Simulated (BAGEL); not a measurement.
**Si2H4F2 (SMILES F[SiH](F)[SiH3]): a chain of runs**

Aim: the energy (HF/def2-SV(P)), then the energy (NEVPT2(2,2)/def2-SV(P)) of Si2H4F2. 

The results are computed with BAGEL 1.2.2.

2 further runs of the same task are left out: 2 set aside as unsound or not needed.

### Step 1. The structure to begin with

Si2H4F2: 8 atoms, total charge 0, spin state singlet. As SMILES, `F[SiH](F)[SiH3]`. The Si2–H5 distance was set to 2.371 Å, away from the relaxed value. At this shape a bond of the SMILES string is far longer than usual.

Bond lengths: F1–Si2 1.593 Å, Si2–F3 1.593 Å, Si2–Si4 2.342 Å, Si4–H6 1.486 Å, Si4–H7 1.486 Å, Si4–H8 1.485 Å. Angles: F1–Si2–F3 107.0°, F1–Si2–Si4 109.5°, F3–Si2–Si4 109.5°, Si2–Si4–H6 109.0°, Si2–Si4–H7 109.1°, Si2–Si4–H8 110.0°, H6–Si4–H7 109.2°, H6–Si4–H8 109.8°, H7–Si4–H8 109.8°. A long bond or contact: Si2–H5 2.371 Å.

### Step 2. A single-point energy at HF/def2-SV(P) (density fitting with svp-jkfit) (run 1)

input.json

```json
{ "bagel": [

{
  "title": "molecule",
  "basis": "def2-sv_p_.json",
  "df_basis": "svp-jkfit",
  "geometry": [
    { "atom": "F", "xyz": [  0.68095525, -3.18988604,  3.13470793 ] },
    { "atom": "Si", "xyz": [  0.85084163, -1.81813385,  0.45980060 ] },
    { "atom": "F", "xyz": [  1.90323011, -3.84392026, -1.50362484 ] },
    { "atom": "Si", "xyz": [ -3.18750310, -0.50798673, -0.78911939 ] },
    { "atom": "H", "xyz": [  3.93252007,  1.41502692,  0.81598374 ] },
    { "atom": "H", "xyz": [ -4.17016068,  1.34300001,  1.08133152 ] },
    { "atom": "H", "xyz": [ -3.01364830,  0.72505957, -3.30699048 ] },
    { "atom": "H", "xyz": [ -4.91187819, -2.71821040, -0.93236063 ] }
  ]
},
{ "title": "hf" },
{ "title": "print", "file": "orbitals.molden", "orbitals": true }

]}
```

The basis set def2-SV(P) is read from a file made from the Basis Set Exchange's data (not shown).

The run is started by

```
$ BAGEL_NUM_THREADS=1 BAGEL input.json > input.out
```

Standard output:

```text
* using 1 threads per process

  ===============================================================
  ===============================================================

  *** Geometry ***

  { "atom" : "F", "xyz" : [      0.680955,     -3.189886,      3.134708 ] },
  { "atom" : "Si", "xyz" : [      0.850842,     -1.818134,      0.459801 ] },
  { "atom" : "F", "xyz" : [      1.903230,     -3.843920,     -1.503625 ] },
  { "atom" : "Si", "xyz" : [     -3.187503,     -0.507987,     -0.789119 ] },
  { "atom" : "H", "xyz" : [      3.932520,      1.415027,      0.815984 ] },
  { "atom" : "H", "xyz" : [     -4.170161,      1.343000,      1.081332 ] },
  { "atom" : "H", "xyz" : [     -3.013648,      0.725060,     -3.306990 ] },
  { "atom" : "H", "xyz" : [     -4.911878,     -2.718210,     -0.932361 ] },

  Number of auxiliary basis functions:      482

  Since a DF basis is specified, we compute 2- and 3-index integrals:
    o Being stored without compression. Storage requirement is 0.020 GB

  Number of basis functions:       72
  Number of electrons      :       50

    * METHOD: MOLECULE                             0.20

  *** RHF ***

  === Nuclear Repulsion ===
   224.0850822136

      * DIIS with orbital gradients will be used.

  === RHF iteration (def2-sv_p_.json) ===
      0       -778.48634094          0.02282033           0.06
      1       -778.63578367          0.01506442           0.05
      2       -778.72081969          0.00132389           0.05
      3       -778.72236947          0.00025625           0.05
      4       -778.72242864          0.00006337           0.05
      5       -778.72243341          0.00001161           0.05
      6       -778.72243356          0.00000309           0.05
      7       -778.72243357          0.00000084           0.05
      8       -778.72243357          0.00000017           0.05
      9       -778.72243357          0.00000005           0.05
     10       -778.72243357          0.00000002           0.05
     11       -778.72243357          0.00000001           0.05
    * SCF iteration converged.

    * Permanent dipole moment:
           (    0.985137,    -0.209084,     0.288990) a.u.

    * METHOD: HF                                   0.78

    * METHOD: PRINT                                0.01

  ===============================================================
```

Run time: 1.1 s. Hardware: 1 thread of Arm Neoverse V1, shared host; peak memory 0.14 GiB.

### Step 3. A single-point energy at NEVPT2(2,2)/def2-SV(P) (density fitting with svp-jkfit) (run 2)

input.json

```json
{ "bagel" : [

{
  "title" : "molecule",
  "basis" : "def2-sv_p_.json",
  "df_basis" : "svp-jkfit",
  "angstrom" : false,
  "geometry" : [
    { "atom" : "F", "xyz" : [     0.68095525,    -3.18988604,     3.13470793 ] },
    { "atom" : "Si", "xyz" : [     0.85084163,    -1.81813385,     0.45980060 ] },
    { "atom" : "F", "xyz" : [     1.90323011,    -3.84392026,    -1.50362484 ] },
    { "atom" : "Si", "xyz" : [    -3.18750310,    -0.50798673,    -0.78911939 ] },
    { "atom" : "H", "xyz" : [     3.93252007,     1.41502692,     0.81598374 ] },
    { "atom" : "H", "xyz" : [    -4.17016068,     1.34300001,     1.08133152 ] },
    { "atom" : "H", "xyz" : [    -3.01364830,     0.72505957,    -3.30699048 ] },
    { "atom" : "H", "xyz" : [    -4.91187819,    -2.71821040,    -0.93236063 ] }
  ]
},

{
  "title" : "hf",
  "charge" : 0
},

{
  "title" : "nevpt2",
  "nstate" : 1,
  "nact" : 2,
  "nclosed" : 24,
  "charge" : 0,
  "active" : [25, 26],
  "maxiter" : 200,
  "natocc" : true,
  "ncore" : 12
},

{
  "title" : "print",
  "file" : "orbitals.molden",
  "orbitals" : true
}

]}
```

The basis set def2-SV(P) is read from a file made from the Basis Set Exchange's data (not shown).

The run is started by

```
$ BAGEL_NUM_THREADS=1 BAGEL input.json > input.out
```

Standard output:

```text
* using 1 threads per process

  ===============================================================
  ===============================================================

  *** Geometry ***

  { "atom" : "F", "xyz" : [      0.680955,     -3.189886,      3.134708 ] },
  { "atom" : "Si", "xyz" : [      0.850842,     -1.818134,      0.459801 ] },
  { "atom" : "F", "xyz" : [      1.903230,     -3.843920,     -1.503625 ] },
[... 4 lines of this table left out ...]
  { "atom" : "H", "xyz" : [     -4.911878,     -2.718210,     -0.932361 ] },

  Number of auxiliary basis functions:      482

  Since a DF basis is specified, we compute 2- and 3-index integrals:
    o Being stored without compression. Storage requirement is 0.020 GB

  Number of basis functions:       72
  Number of electrons      :       50

    * METHOD: MOLECULE                             0.20

  *** RHF ***

[... 11 lines left out ...]
    * SCF iteration converged.
[... 1 line left out ...]
    * Permanent dipole moment:
[... 22 lines left out ...]
      0  0      -778.73757290     2.18e-03      0.02

      1  0      -778.75117084     1.98e-03      0.25
[... 19 lines of this table left out ...]
     11  0      -778.76094706     6.03e-09      0.23

    * Second-order optimization converged. *

     guess   0:   closed 1.                   open ..

  === FCI iteration ===

      0  0      -778.71988258     7.26e-02      0.00
      1  0      -778.76068320     5.18e-03      0.00
      2  0 *    -778.76094706     7.55e-16      0.00

     * ci vector, state   0, <S^2> = 0.0000
       2.     0.9622047312
       .2    -0.2723271106

  === DF-NEVPT2 calculation ===

    * 3-index integral transformation done
    * assembly done

      NEVPT2 correlation energy:   -0.5210058661      0.11

          (+0)     -0.4886063031
          (+0)'    -0.0038653683
          (+1)     -0.0137803816
          (+1)'    -0.0000000000
          (+2)     -0.0003007956
          (-1)     -0.0132111436
          (-1)'     0.0000000000
          (-2)     -0.0012418738

      NEVPT2 total energy:       -779.2819529281

    * METHOD: NEVPT2                               3.14

    * METHOD: PRINT                                0.01

  ===============================================================
```

It took 4.5 s on 1 thread of Arm Neoverse V1, shared host; peak memory 0.14 GiB.

### Step 4. Results

```
                                   quantity          value
         run 1, HF/def2-SV(P): total energy  -778.72243 Eh
        run 1, HF/def2-SV(P): dipole moment         2.66 D
          run 1, HF/def2-SV(P): HOMO energy      -10.06 eV
          run 1, HF/def2-SV(P): LUMO energy        1.16 eV
        run 1, HF/def2-SV(P): HOMO–LUMO gap       11.23 eV
run 2, NEVPT2(2,2)/def2-SV(P): total energy  -779.28195 Eh
```
